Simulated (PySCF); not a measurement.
# C₂H₁₀OSi₂: core binding energies at several levels of theory, part 3 of 4

PySCF 2.14.0. Atoms count from 0.

## Step 7: Core-electron binding energies: SCAN, X2C

What the job is given:

```
{"job": {"kind": "xps", "basis": "pcX-1"}, "charge": 0, "multiplicity": 1}
C     -1.911709     1.512009    -0.129798
O     -0.991514     0.475086    -0.279128
C     -0.592832    -0.107512     0.932926
Si     0.674907    -1.458964     0.502297
Si     2.124253    -0.521920    -1.079853
H     -2.851195     1.163905     0.343391
H     -1.505038     2.337855     0.487139
H     -2.146401     1.903729    -1.129518
H     -1.456982    -0.524497     1.491341
H     -0.116785     0.639540     1.604042
H      1.402900    -1.862774     1.747553
H     -0.007793    -2.668908    -0.052588
H      3.299930    -1.414749    -1.328410
H      2.631269     0.789353    -0.566305
H      1.416795    -0.294067    -2.374764
```

Method: delta-SCF UKS SCAN, pcX-1 on the ionised atom, pcseg-1 elsewhere, spin-free X2C.

Log:

```text
ground state, core basis on atom 0 (C), 138 functions
  cycle   1  E = -737.39869490  |g| = 5.00e-01
  cycle   2  E = -737.29178630  |g| = 8.76e-01
  cycle   3  E = -737.45232061  |g| = 9.02e-02
  cycle   4  E = -737.45360478  |g| = 4.09e-02
  cycle   5  E = -737.45399698  |g| = 9.09e-03
  cycle   6  E = -737.45401952  |g| = 2.11e-03
  cycle   7  E = -737.45402080  |g| = 7.54e-04
  cycle   8  E = -737.45402104  |g| = 1.19e-04
  E(ground) = -737.52409567 Eh
hole in C 1s of atom 0
  cycle   1  E = -726.16879193  |g| = 1.50e+00
  cycle   2  E = -723.67537110  |g| = 2.34e+00
  cycle   3  E = -726.42472861  |g| = 7.81e-01
  cycle   4  E = -726.65552119  |g| = 4.00e-01
  cycle   5  E = -726.71025449  |g| = 1.35e-01
  cycle   6  E = -726.71675626  |g| = 3.45e-02
  cycle   7  E = -726.71757810  |g| = 5.83e-03
  cycle   8  E = -726.71760745  |g| = 2.29e-03
  cycle   9  E = -726.71761230  |g| = 1.68e-03
  cycle  10  E = -726.71761547  |g| = 6.91e-04
  cycle  11  E = -726.71761651  |g| = 1.67e-04
  E(ion) = -726.78632318 Eh   <S^2> = 0.7721   hole on atom = 1.000   binding energy = 292.190 eV
ground state, core basis on atom 1 (O), 138 functions
  cycle   1  E = -737.45548157  |g| = 4.06e-02
  cycle   2  E = -737.45527104  |g| = 4.59e-02
  cycle   3  E = -737.45580833  |g| = 4.06e-03
  cycle   4  E = -737.45580951  |g| = 2.70e-03
  cycle   5  E = -737.45581034  |g| = 3.80e-04
  E(ground) = -737.52394207 Eh
hole in O 1s of atom 1
  cycle   1  E = -716.85214005  |g| = 2.22e+00
  cycle   2  E = -716.08505795  |g| = 2.32e+00
  cycle   3  E = -717.56412396  |g| = 5.05e-01
  cycle   4  E = -717.64203063  |g| = 2.01e-01
  cycle   5  E = -717.66328429  |g| = 6.79e-02
  cycle   6  E = -717.66537248  |g| = 8.54e-03
  cycle   7  E = -717.66541163  |g| = 3.51e-03
  cycle   8  E = -717.66542028  |g| = 8.35e-04
  cycle   9  E = -717.66542166  |g| = 2.51e-04
  E(ion) = -717.73465954 Eh   <S^2> = 0.7618   hole on atom = 1.000   binding energy = 538.494 eV
ground state, core basis on atom 2 (C), 138 functions
  cycle   1  E = -737.45335014  |g| = 3.32e-02
  cycle   2  E = -737.45306607  |g| = 4.53e-02
  cycle   3  E = -737.45355762  |g| = 4.58e-03
  cycle   4  E = -737.45356139  |g| = 3.26e-03
  cycle   5  E = -737.45356194  |g| = 6.43e-04
  cycle   6  E = -737.45356197  |g| = 8.00e-05
  E(ground) = -737.52357784 Eh
hole in C 1s of atom 2
  cycle   1  E = -726.16960905  |g| = 1.51e+00
  cycle   2  E = -724.82982917  |g| = 2.15e+00
  cycle   3  E = -726.66873077  |g| = 3.88e-01
  cycle   4  E = -726.73029723  |g| = 1.49e-01
  cycle   5  E = -726.73839351  |g| = 8.80e-02
  cycle   6  E = -726.74116405  |g| = 1.64e-02
  cycle   7  E = -726.74130553  |g| = 5.50e-03
  cycle   8  E = -726.74133173  |g| = 2.71e-03
  cycle   9  E = -726.74133823  |g| = 1.12e-03
  cycle  10  E = -726.74134110  |g| = 3.67e-04
  E(ion) = -726.80988436 Eh   <S^2> = 0.7723   hole on atom = 1.000   binding energy = 291.534 eV
ground state, core basis on atom 3 (Si), 150 functions
  cycle   1  E = -737.55074957  |g| = 1.82e-01
  cycle   2  E = -737.55043963  |g| = 5.57e-02
  cycle   3  E = -737.55021213  |g| = 5.97e-02
  cycle   4  E = -737.55118251  |g| = 5.27e-03
  cycle   5  E = -737.55118460  |g| = 8.74e-04
  cycle   6  E = -737.55118434  |g| = 1.50e-04
  E(ground) = -737.57944958 Eh
hole in Si 1s of atom 3
  cycle   1  E = -668.63387902  |g| = 4.35e+00
  cycle   2  E = -668.80379185  |g| = 2.08e+00
  cycle   3  E = -669.39847905  |g| = 6.78e-01
  cycle   4  E = -669.66854181  |g| = 2.32e-01
  cycle   5  E = -669.70078135  |g| = 7.86e-02
  cycle   6  E = -669.70272224  |g| = 3.77e-02
  cycle   7  E = -669.70325463  |g| = 1.03e-02
  cycle   8  E = -669.70330154  |g| = 3.10e-03
  cycle   9  E = -669.70330536  |g| = 6.42e-04
  cycle  10  E = -669.70330672  |g| = 2.04e-04
  E(ion) = -669.73996527 Eh   <S^2> = 0.7523   hole on atom = 1.000   binding energy = 1846.006 eV
hole in Si 2p of atom 3
  cycle   1  E = -733.28912292  |g| = 1.23e+00
  cycle   2  E = -733.16831090  |g| = 1.07e+00
  cycle   3  E = -733.59047110  |g| = 2.06e-01
  cycle   4  E = -733.61844895  |g| = 7.50e-02
  cycle   5  E = -733.62078239  |g| = 4.13e-02
  cycle   6  E = -733.62151201  |g| = 7.52e-03
  cycle   7  E = -733.62152852  |g| = 3.29e-03
  cycle   8  E = -733.62153479  |g| = 4.55e-04
  E(ion) = -733.66141826 Eh   <S^2> = 0.7522   hole on atom = 1.002   binding energy = 106.615 eV
  2p3/2 = 106.402 eV   2p1/2 = 107.022 eV
ground state, core basis on atom 4 (Si), 150 functions
  cycle   1  E = -737.55000732  |g| = 1.82e-01
  cycle   2  E = -737.55009657  |g| = 3.67e-02
  cycle   3  E = -737.55019550  |g| = 2.72e-02
  cycle   4  E = -737.55045431  |g| = 7.06e-03
  cycle   5  E = -737.55046296  |g| = 2.69e-03
  cycle   6  E = -737.55046445  |g| = 2.54e-04
  E(ground) = -737.57892797 Eh
hole in Si 1s of atom 4
  cycle   1  E = -668.63678674  |g| = 4.35e+00
  cycle   2  E = -668.28889299  |g| = 2.25e+00
  cycle   3  E = -669.02758749  |g| = 1.03e+00
  cycle   4  E = -669.65587714  |g| = 3.38e-01
  cycle   5  E = -669.68454174  |g| = 1.95e-01
  cycle   6  E = -669.70132452  |g| = 3.58e-02
  cycle   7  E = -669.70178387  |g| = 1.73e-02
  cycle   8  E = -669.70194081  |g| = 3.49e-03
  cycle   9  E = -669.70194699  |g| = 9.72e-04
  cycle  10  E = -669.70194928  |g| = 3.38e-04
  E(ion) = -669.73894038 Eh   <S^2> = 0.7523   hole on atom = 1.000   binding energy = 1846.020 eV
hole in Si 2p of atom 4
  cycle   1  E = -733.29211386  |g| = 1.23e+00
  cycle   2  E = -733.19936913  |g| = 1.03e+00
  cycle   3  E = -733.59267960  |g| = 1.97e-01
  cycle   4  E = -733.61706697  |g| = 8.85e-02
  cycle   5  E = -733.62051717  |g| = 3.90e-02
  cycle   6  E = -733.62129029  |g| = 8.87e-03
  cycle   7  E = -733.62131523  |g| = 4.30e-03
  cycle   8  E = -733.62132160  |g| = 8.05e-04
  cycle   9  E = -733.62132165  |g| = 2.50e-04
  E(ion) = -733.66182644 Eh   <S^2> = 0.7524   hole on atom = 1.002   binding energy = 106.590 eV
  2p3/2 = 106.387 eV   2p1/2 = 107.007 eV
```

It took 55 s on 1 thread of Intel Xeon Platinum 8488C, shared host; peak memory 0.57 GiB.

The holes in one table. −ε is the ground-state orbital energy:

```
       hole  stands for                   environment  ΔSCF (eV; 2p as the shell's mean)  −ε (eV)   ⟨S²⟩
  C1s on C0          C0     methyl carbon bonded to O                             292.19    274.7  0.772
  O1s on O1          O1                  ether oxygen                             538.49    516.6  0.762
  C1s on C2          C2    sp3 CH2 bonded to O and Si                             291.53    274.7  0.772
Si1s on Si3         Si3  silicon bonded to C, Si, 2 H                            1846.01   1793.1  0.752
Si2p on Si3         Si3  silicon bonded to C, Si, 2 H                             106.61     96.0  0.752
Si1s on Si4         Si4     silicon bonded to Si, 3 H                            1846.02   1793.0  0.752
Si2p on Si4         Si4     silicon bonded to Si, 3 H                             106.59     96.0  0.752
```

With the spin-orbit splitting: Si3 2p3/2 106.40, 2p1/2 107.02 eV; Si4 2p3/2 106.39, 2p1/2 107.01 eV. The table gives each 2p level as the mean over the whole 2p shell (two parts 2p3/2, one part 2p1/2), which differs a little from the single hole in the log.

## Step 8: Core holes by ΔSCF: SCAN, X2C

Settings changed since step 7:

```diff
@@ -1,2 +1,2 @@
-{"job": {"kind": "xps", "basis": "pcX-1"}, "charge": 0, "multiplicity": 1}
+{"job": {"kind": "xps", "basis": "def2-TZVP"}, "charge": 0, "multiplicity": 1}
 C     -1.911709     1.512009    -0.129798
```

With the program's defaults for keys left out, this is: delta-SCF UKS SCAN, def2-TZVP on the ionised atom, pcseg-1 elsewhere, spin-free X2C.

Log:

```text
ground state, core basis on atom 0 (C), 145 functions
  cycle   1  E = -737.41735065  |g| = 5.05e-01
  cycle   2  E = -737.29968345  |g| = 9.06e-01
  cycle   3  E = -737.47238085  |g| = 9.57e-02
  cycle   4  E = -737.47387110  |g| = 4.23e-02
  cycle   5  E = -737.47429448  |g| = 9.20e-03
  cycle   6  E = -737.47431286  |g| = 2.02e-03
  cycle   7  E = -737.47431352  |g| = 8.54e-04
  cycle   8  E = -737.47431407  |g| = 1.33e-04
  E(ground) = -737.54469092 Eh
hole in C 1s of atom 0
  cycle   1  E = -726.18874554  |g| = 1.46e+00
  cycle   2  E = -723.72836494  |g| = 2.19e+00
  cycle   3  E = -726.39162233  |g| = 8.24e-01
  cycle   4  E = -726.65564292  |g| = 4.12e-01
  cycle   5  E = -726.71710265  |g| = 1.38e-01
  cycle   6  E = -726.72387134  |g| = 3.93e-02
  cycle   7  E = -726.72496911  |g| = 6.10e-03
  cycle   8  E = -726.72499970  |g| = 2.98e-03
  cycle   9  E = -726.72500631  |g| = 1.99e-03
  cycle  10  E = -726.72500903  |g| = 7.75e-04
  cycle  11  E = -726.72501023  |g| = 1.60e-04
  E(ion) = -726.79374632 Eh   <S^2> = 0.7711   hole on atom = 1.000   binding energy = 292.548 eV
ground state, core basis on atom 1 (O), 145 functions
  cycle   1  E = -737.49870053  |g| = 3.55e-02
  cycle   2  E = -737.49828677  |g| = 5.69e-02
  cycle   3  E = -737.49891343  |g| = 7.49e-03
  cycle   4  E = -737.49891957  |g| = 2.67e-03
  cycle   5  E = -737.49892146  |g| = 3.34e-04
  E(ground) = -737.56778672 Eh
hole in O 1s of atom 1
  cycle   1  E = -716.88764096  |g| = 2.14e+00
  cycle   2  E = -716.13559463  |g| = 2.13e+00
  cycle   3  E = -717.55305110  |g| = 5.68e-01
  cycle   4  E = -717.66583526  |g| = 1.92e-01
  cycle   5  E = -717.68428618  |g| = 7.65e-02
  cycle   6  E = -717.68702226  |g| = 7.42e-03
  cycle   7  E = -717.68705775  |g| = 3.15e-03
  cycle   8  E = -717.68706464  |g| = 7.68e-04
  cycle   9  E = -717.68706702  |g| = 2.43e-04
  E(ion) = -717.75640514 Eh   <S^2> = 0.7616   hole on atom = 1.000   binding energy = 539.095 eV
ground state, core basis on atom 2 (C), 145 functions
  cycle   1  E = -737.47507275  |g| = 4.42e-02
  cycle   2  E = -737.47427048  |g| = 7.90e-02
  cycle   3  E = -737.47540486  |g| = 4.23e-03
  cycle   4  E = -737.47541194  |g| = 1.35e-03
  cycle   5  E = -737.47541096  |g| = 3.34e-04
  E(ground) = -737.54556310 Eh
hole in C 1s of atom 2
  cycle   1  E = -726.19053293  |g| = 1.47e+00
  cycle   2  E = -724.90375773  |g| = 2.01e+00
  cycle   3  E = -726.65673991  |g| = 4.27e-01
  cycle   4  E = -726.74036547  |g| = 1.25e-01
  cycle   5  E = -726.74650671  |g| = 7.67e-02
  cycle   6  E = -726.74866084  |g| = 1.87e-02
  cycle   7  E = -726.74882558  |g| = 5.64e-03
  cycle   8  E = -726.74885251  |g| = 2.93e-03
  cycle   9  E = -726.74886310  |g| = 1.05e-03
  cycle  10  E = -726.74886421  |g| = 4.18e-04
  E(ion) = -726.81735273 Eh   <S^2> = 0.7711   hole on atom = 1.000   binding energy = 291.929 eV
ground state, core basis on atom 3 (Si), 147 functions
  cycle   1  E = -737.49756304  |g| = 3.86e-02
  cycle   2  E = -737.49753475  |g| = 3.04e-02
  cycle   3  E = -737.49766274  |g| = 1.28e-02
  cycle   4  E = -737.49769615  |g| = 1.64e-03
  cycle   5  E = -737.49769571  |g| = 6.44e-04
  cycle   6  E = -737.49769612  |g| = 1.83e-04
  E(ground) = -737.52685631 Eh
hole in Si 1s of atom 3
  cycle   1  E = -668.56089636  |g| = 2.95e+00
  cycle   2  E = -668.61202254  |g| = 1.70e+00
  cycle   3  E = -669.24465872  |g| = 5.90e-01
  cycle   4  E = -669.49512729  |g| = 1.63e-01
  cycle   5  E = -669.50685948  |g| = 9.35e-02
  cycle   6  E = -669.51043758  |g| = 1.53e-02
  cycle   7  E = -669.51050803  |g| = 7.37e-03
  cycle   8  E = -669.51053617  |g| = 1.13e-03
  cycle   9  E = -669.51053517  |g| = 5.49e-04
  cycle  10  E = -669.51053722  |g| = 2.68e-04
  E(ion) = -669.54760549 Eh   <S^2> = 0.7522   hole on atom = 1.000   binding energy = 1849.810 eV
hole in Si 2p of atom 3
  cycle   1  E = -733.23425904  |g| = 1.18e+00
  cycle   2  E = -733.06576986  |g| = 1.03e+00
  cycle   3  E = -733.51607547  |g| = 2.48e-01
  cycle   4  E = -733.55908778  |g| = 7.82e-02
  cycle   5  E = -733.56090345  |g| = 5.16e-02
  cycle   6  E = -733.56204141  |g| = 7.86e-03
  cycle   7  E = -733.56206899  |g| = 2.06e-03
  cycle   8  E = -733.56207067  |g| = 4.93e-04
  E(ion) = -733.60389123 Eh   <S^2> = 0.7520   hole on atom = 1.003   binding energy = 106.749 eV
  2p3/2 = 106.539 eV   2p1/2 = 107.149 eV
ground state, core basis on atom 4 (Si), 147 functions
  cycle   1  E = -737.49499143  |g| = 4.16e-02
  cycle   2  E = -737.49504473  |g| = 2.45e-02
  cycle   3  E = -737.49514546  |g| = 6.89e-03
  cycle   4  E = -737.49515875  |g| = 1.53e-03
  cycle   5  E = -737.49515810  |g| = 5.16e-04
  cycle   6  E = -737.49516054  |g| = 1.49e-04
  E(ground) = -737.52447054 Eh
hole in Si 1s of atom 4
  cycle   1  E = -668.56098077  |g| = 2.95e+00
  cycle   2  E = -667.24445947  |g| = 2.06e+00
  cycle   3  E = -667.41848180  |g| = 1.78e+00
  cycle   4  E = -669.43798791  |g| = 2.99e-01
  cycle   5  E = -669.48448028  |g| = 1.78e-01
  cycle   6  E = -669.50521570  |g| = 4.09e-02
  cycle   7  E = -669.50600926  |g| = 1.69e-02
  cycle   8  E = -669.50616857  |g| = 4.30e-03
  cycle   9  E = -669.50617773  |g| = 1.71e-03
  cycle  10  E = -669.50617897  |g| = 6.37e-04
  cycle  11  E = -669.50617929  |g| = 1.60e-04
  E(ion) = -669.54360150 Eh   <S^2> = 0.7522   hole on atom = 1.000   binding energy = 1849.854 eV
hole in Si 2p of atom 4
  cycle   1  E = -733.23403407  |g| = 1.18e+00
  cycle   2  E = -732.71444127  |g| = 1.24e+00
  cycle   3  E = -733.43154290  |g| = 4.86e-01
  cycle   4  E = -733.54781728  |g| = 1.59e-01
  cycle   5  E = -733.55489693  |g| = 8.47e-02
  cycle   6  E = -733.55845426  |g| = 1.93e-02
  cycle   7  E = -733.55862069  |g| = 6.14e-03
  cycle   8  E = -733.55864367  |g| = 1.49e-03
  cycle   9  E = -733.55864471  |g| = 6.19e-04
  cycle  10  E = -733.55864457  |g| = 1.36e-04
  E(ion) = -733.60085365 Eh   <S^2> = 0.7524   hole on atom = 1.003   binding energy = 106.767 eV
  2p3/2 = 106.570 eV   2p1/2 = 107.180 eV
```

Wall time 53 s (1 thread of Intel Xeon Platinum 8488C, shared host); peak memory 0.58 GiB.

Binding energies by hole, beside the orbital energy of the ground state; the difference holds orbital relaxation and, for a density functional, its self-interaction error:

```
       hole  stands for                   environment  ΔSCF (eV; 2p as the shell's mean)  −ε (eV)   ⟨S²⟩
  C1s on C0          C0     methyl carbon bonded to O                             292.55    274.7  0.771
  O1s on O1          O1                  ether oxygen                             539.10    516.8  0.762
  C1s on C2          C2    sp3 CH2 bonded to O and Si                             291.93    274.7  0.771
Si1s on Si3         Si3  silicon bonded to C, Si, 2 H                            1849.81   1794.1  0.752
Si2p on Si3         Si3  silicon bonded to C, Si, 2 H                             106.74     96.1  0.752
Si1s on Si4         Si4     silicon bonded to Si, 3 H                            1849.85   1794.0  0.752
Si2p on Si4         Si4     silicon bonded to Si, 3 H                             106.77     96.0  0.752
```

With the spin-orbit splitting: Si3 2p3/2 106.54, 2p1/2 107.15 eV; Si4 2p3/2 106.57, 2p1/2 107.18 eV. The table gives each 2p level as the mean over the whole 2p shell (two parts 2p3/2, one part 2p1/2), which differs a little from the single hole in the log.

(Continued in part 4 of 4.)
